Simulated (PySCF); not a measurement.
# Changing the system itself: TaS3⁻

How does TaS3⁻ answer to another spin, charge, distance or environment?

Computed with PySCF 2.14.0. Level: each script names its method and basis.

3 further runs of the same task are left out: 3 that didn't finish.

## Step 1: Starting geometry

TaS3⁻: 4 atoms, charge -1, spin multiplicity 1.

Bond lengths: Ta1–S2 2.223 Å, Ta1–S3 2.223 Å, Ta1–S4 2.223 Å. Angles: S2–Ta1–S3 112.8°, S2–Ta1–S4 112.8°, S3–Ta1–S4 112.8°.

As a file:

```xyz
4

Ta    0.00000    0.00000   -0.21110
S     2.13770    0.00000    0.39820
S    -1.06880    1.85130    0.39820
S    -1.06890   -1.85130    0.39820
```

## Step 2: The base run

The input, input.py:

```python
from pyscf import gto, scf

mol = gto.M(
    atom='Ta 0 0 -0.2111; S 2.1377 0 0.3982; S -1.0688 1.8513 0.3982; S -1.0689 -1.8513 0.3982',
    basis='sbkjc',
    ecp={'Ta': 'sbkjc', 'S': 'sbkjc'},
    charge=-1,
    spin=0,
    verbose=4,
)
mf = scf.RHF(mol)
mf = mf.newton()
mf.kernel()
mf.dip_moment()
print('orbital energies (hartree):', mf.mo_energy[..., max(0, mol.nelec[1]-3):mol.nelec[0]+3].round(4))
```

Run with:

```
$ OMP_NUM_THREADS=1 python input.py
```

The log of this run is left out.

It gives: E(SCF) = -87.101695 Eh, 5 macro-iterations.

The dipole of an ion depends on the origin.

## Step 3: Coordinates × 0.93

Variant 1 changes geometry: coordinates × 1 → coordinates × 0.93.

input.py, as its differences from that of step 2:

```diff
@@ -3,3 +3,3 @@
 mol = gto.M(
-    atom='Ta 0 0 -0.2111; S 2.1377 0 0.3982; S -1.0688 1.8513 0.3982; S -1.0689 -1.8513 0.3982',
+    atom='Ta 0 0 -0.1963; S 1.9881 0 0.3703; S -0.994 1.7217 0.3703; S -0.9941 -1.7217 0.3703',
     basis='sbkjc',
```

Run with:

```
$ OMP_NUM_THREADS=1 python input.py
```

The program printed:

```text
PySCF version 2.14.0

[INPUT] verbose = 4
[INPUT] num. atoms = 4
[INPUT] num. electrons = 32
[INPUT] charge = -1
[INPUT] spin (= nelec alpha-beta = 2S) = 0
[INPUT] symmetry False subgroup None
[INPUT] Mole.unit = angstrom
[INPUT] Symbol           X                Y                Z      unit          X                Y                Z       unit  Magmom
[INPUT]  1 Ta     0.000000000000   0.000000000000  -0.196300000000 AA    0.000000000000   0.000000000000  -0.370953238252 Bohr   0.0
[INPUT]  2 S      1.988100000000   0.000000000000   0.370300000000 AA    3.756964508248   0.000000000000   0.699765583926 Bohr   0.0
[INPUT]  3 S     -0.994000000000   1.721700000000   0.370300000000 AA   -1.878387767818   3.253541468664   0.699765583926 Bohr   0.0
[INPUT]  4 S     -0.994100000000  -1.721700000000   0.370300000000 AA   -1.878576740430  -3.253541468664   0.699765583926 Bohr   0.0

nuclear repulsion = 76.4970337057961
number of shells = 23
number of NR pGTOs = 101
number of NR cGTOs = 55
basis = sbkjc
ecp = {'Ta': 'sbkjc', 'S': 'sbkjc'}

******** <class 'pyscf.soscf.newton_ah.SecondOrderRHF'> ********
method = SecondOrderRHF
initial guess = minao
damping factor = 0
level_shift factor = 0
DIIS = <class 'pyscf.scf.diis.CDIIS'>
diis_start_cycle = 1
diis_space = 8
diis_damp = 0
SCF conv_tol = 1e-09
SCF conv_tol_grad = None
SCF max_cycles = 50
direct_scf = True
direct_scf_tol = 1e-13
******** <class 'pyscf.scf.hf.RHF'> Newton solver flags ********
SCF tol = 1e-09
conv_tol_grad = None
max. SCF cycles = 50
direct_scf = True
direct_scf_tol = 1e-13
max_cycle_inner = 12
max_stepsize = 0.05
ah_start_tol = 1e+09
ah_level_shift = 0
ah_conv_tol = 1e-12
ah_lindep = 1e-14
ah_start_cycle = 1
ah_max_cycle = 40
ah_grad_trust_region = 2.5
kf_interval = 4
kf_trust_region = 5
canonicalization = True
Set conv_tol_grad to 3.16228e-05
Initial guess from minao.
Initial guess E= -86.3637323782664  |g|= 1.31797
macro= 0  E= -86.9841107170181  delta_E= -0.620378  |g|= 0.696007  3 KF 15 JK
macro= 1  E= -87.0395289629857  delta_E= -0.0554182  |g|= 0.620081  2 KF 6 JK
macro= 2  E= -87.0420933325206  delta_E= -0.00256437  |g|= 3.31018e-05  4 KF 15 JK
macro= 3  E= -87.0420933325208  delta_E= -1.42109e-13  |g|= 5.28846e-06  1 KF 2 JK
Canonicalize SCF orbitals
macro X = 4  E=-87.0420933325208  |g|= 5.28846e-06  total 11 KF 43 JK
converged SCF energy = -87.0420933325208

WARN: System has nonzero charge -1; the dipole moment is origin-dependent.
Location of origin: [0. 0. 0.]

Dipole moment(X, Y, Z, Debye): -0.00030,  0.00033, -5.19625
orbital energies (hartree): [-0.1966 -0.1966 -0.1513  0.1197  0.2159  0.2159]
```

Wall time 1.7 s (1 thread of Arm Neoverse N1, shared host).

This run: E(SCF) = -87.042093 Eh (+1.6218 eV from the base), 4 macro-iterations.

## Step 4: Coordinates × 0.97

Variant 2 changes geometry: coordinates × 1 → coordinates × 0.97.

input.py, as its differences from that of step 2:

```diff
@@ -3,3 +3,3 @@
 mol = gto.M(
-    atom='Ta 0 0 -0.2111; S 2.1377 0 0.3982; S -1.0688 1.8513 0.3982; S -1.0689 -1.8513 0.3982',
+    atom='Ta 0 0 -0.2048; S 2.0736 0 0.3863; S -1.0367 1.7958 0.3863; S -1.0368 -1.7958 0.3863',
     basis='sbkjc',
```

Run with:

```
$ OMP_NUM_THREADS=1 python input.py
```

The program printed:

```text
[... 10 set-up lines left out, the same as in an earlier log ...]
[INPUT]  1 Ta     0.000000000000   0.000000000000  -0.204800000000 AA    0.000000000000   0.000000000000  -0.387015910311 Bohr   0.0
[INPUT]  2 S      2.073600000000   0.000000000000   0.386300000000 AA    3.918536091898   0.000000000000   0.730001201919 Bohr   0.0
[INPUT]  3 S     -1.036700000000   1.795800000000   0.386300000000 AA   -1.959079073337   3.393570174494   0.730001201919 Bohr   0.0
[INPUT]  4 S     -1.036800000000  -1.795800000000   0.386300000000 AA   -1.959268045949  -3.393570174494   0.730001201919 Bohr   0.0
[... 1 set-up line left out, the same as in an earlier log ...]
nuclear repulsion = 73.341352855652
[... 40 set-up lines left out, the same as in an earlier log ...]
Initial guess E= -86.3318915421005  |g|= 1.35376
macro= 0  E= -87.0244012441653  delta_E= -0.69251  |g|= 0.694053  3 KF 15 JK
macro= 1  E= -87.0884762216812  delta_E= -0.064075  |g|= 0.087018  3 KF 9 JK
macro= 2  E= -87.0890923844372  delta_E= -0.000616163  |g|= 0.000150811  3 KF 13 JK
macro= 3  E= -87.0890923844369  delta_E= 2.84217e-13  |g|= 8.76137e-06  1 KF 2 JK
Canonicalize SCF orbitals
macro X = 4  E=-87.0890923844369  |g|= 8.76137e-06  total 11 KF 44 JK
converged SCF energy = -87.0890923844369

WARN: System has nonzero charge -1; the dipole moment is origin-dependent.
Location of origin: [0. 0. 0.]

Dipole moment(X, Y, Z, Debye): -0.00031,  0.00036, -5.31252
orbital energies (hartree): [-0.2001 -0.2001 -0.1565  0.1118  0.1975  0.1975]
```

Wall time 1.7 s (1 thread of Arm Neoverse N1, shared host).

Result: E(SCF) = -87.089092 Eh (+0.3429 eV from the base), 4 macro-iterations.

## Step 5: Quintet (UHF)

Variant 3 changes spin (2S): 0 → 4; SCF type: RHF → UHF.

The input, input.py:

```python
from pyscf import gto, scf

mol = gto.M(
    atom='Ta 0 0 -0.2111; S 2.1377 0 0.3982; S -1.0688 1.8513 0.3982; S -1.0689 -1.8513 0.3982',
    basis='sbkjc',
    ecp={'Ta': 'sbkjc', 'S': 'sbkjc'},
    charge=-1,
    spin=4,
    verbose=4,
)
mf = scf.UHF(mol)
mf = mf.newton()
mf.kernel()
mf.dip_moment()
print('orbital energies (hartree):', [e[max(0, n-3):n+3].round(4) for e, n in zip(mf.mo_energy, mol.nelec)])
```

Run with:

```
$ OMP_NUM_THREADS=1 python input.py
```

The program printed:

```text
[... 6 set-up lines left out, the same as in an earlier log ...]
[INPUT] spin (= nelec alpha-beta = 2S) = 4
[... 3 set-up lines left out, the same as in an earlier log ...]
[INPUT]  1 Ta     0.000000000000   0.000000000000  -0.211100000000 AA    0.000000000000   0.000000000000  -0.398921184896 Bohr   0.0
[INPUT]  2 S      2.137700000000   0.000000000000   0.398200000000 AA    4.039667536483   0.000000000000   0.752488942802 Bohr   0.0
[INPUT]  3 S     -1.068800000000   1.851300000000   0.398200000000 AA   -2.019739281935   3.498449974407   0.752488942802 Bohr   0.0
[INPUT]  4 S     -1.068900000000  -1.851300000000   0.398200000000 AA   -2.019928254548  -3.498449974407   0.752488942802 Bohr   0.0
[... 1 set-up line left out, the same as in an earlier log ...]
nuclear repulsion = 71.1423611647262
[... 6 set-up lines left out, the same as in an earlier log ...]
******** <class 'pyscf.soscf.newton_ah.SecondOrderUHF'> ********
method = SecondOrderUHF
[... 12 set-up lines left out, the same as in an earlier log ...]
number electrons alpha = 18  beta = 14
******** <class 'pyscf.scf.uhf.UHF'> Newton solver flags ********
[... 19 set-up lines left out, the same as in an earlier log ...]
[... the frontier-level lines of each cycle are left out ...]
[... 1 set-up line left out, the same as in an earlier log ...]
[... 1 set-up line left out, the same as in an earlier log ...]
[... 1 set-up line left out, the same as in an earlier log ...]
Initial guess E= -85.9621367668899  |g|= 0.967881
macro= 0  E= -86.7777184875467  delta_E= -0.815582  |g|= 0.552558  3 KF 16 JK
macro= 1  E= -86.897167928543  delta_E= -0.119449  |g|= 0.305798  3 KF 17 JK
macro= 2  E= -86.9727500524201  delta_E= -0.0755821  |g|= 0.160736  3 KF 18 JK
macro= 3  E= -86.9941140347295  delta_E= -0.021364  |g|= 0.0306415  4 KF 22 JK
macro= 4  E= -87.0003784270665  delta_E= -0.00626439  |g|= 0.0120469  5 KF 26 JK
macro= 5  E= -87.0008503793417  delta_E= -0.000471952  |g|= 0.00357733  3 KF 16 JK
macro= 6  E= -87.0008904632248  delta_E= -4.00839e-05  |g|= 3.77609e-05  4 KF 26 JK
macro= 7  E= -87.0008904636613  delta_E= -4.36472e-10  |g|= 1.29836e-05  1 KF 3 JK
Canonicalize SCF orbitals
macro X = 8  E=-87.0008904636613  |g|= 1.29836e-05  total 27 KF 153 JK
converged SCF energy = -87.0008904636613  <S^2> = 6.0317144  2S+1 = 5.0126697

WARN: System has nonzero charge -1; the dipole moment is origin-dependent.
Location of origin: [0. 0. 0.]

Dipole moment(X, Y, Z, Debye):  1.76304, -3.00474, -1.53030
orbital energies (hartree): [array([-0.1886, -0.1453, -0.1083,  0.1991,  0.2247,  0.234 ]), array([-0.2166, -0.1868, -0.1724,  0.0999,  0.1128,  0.1944])]
```

Wall time 3.5 s (1 thread of Arm Neoverse N1, shared host).

Result: E(SCF) = -87.000890 Eh (+2.7430 eV from the base), 8 macro-iterations, ⟨S²⟩ = 6.032.

This is not the lowest spin state: the same input with spin=0 ends 2.74 eV lower. No search for the lowest state was made; open d or f shells can end in a higher solution.

## Step 6: All runs together

```csv
run,E(SCF) (hartree),from base (eV),cycles,"gap, α spin (eV)"
base,-87.101695,0,5 macro,7.23
coordinates × 0.93,-87.042093,+1.6218,4 macro,7.37
coordinates × 0.97,-87.089092,+0.3429,4 macro,7.30
quintet (UHF),-87.000890,+2.7430,8 macro,8.36
```

The largest comparable shift of the SCF energy, +2.743 eV, comes with the run “quintet (UHF)”. The quintet solution found lies 2.74 eV above the base singlet at this geometry and level.
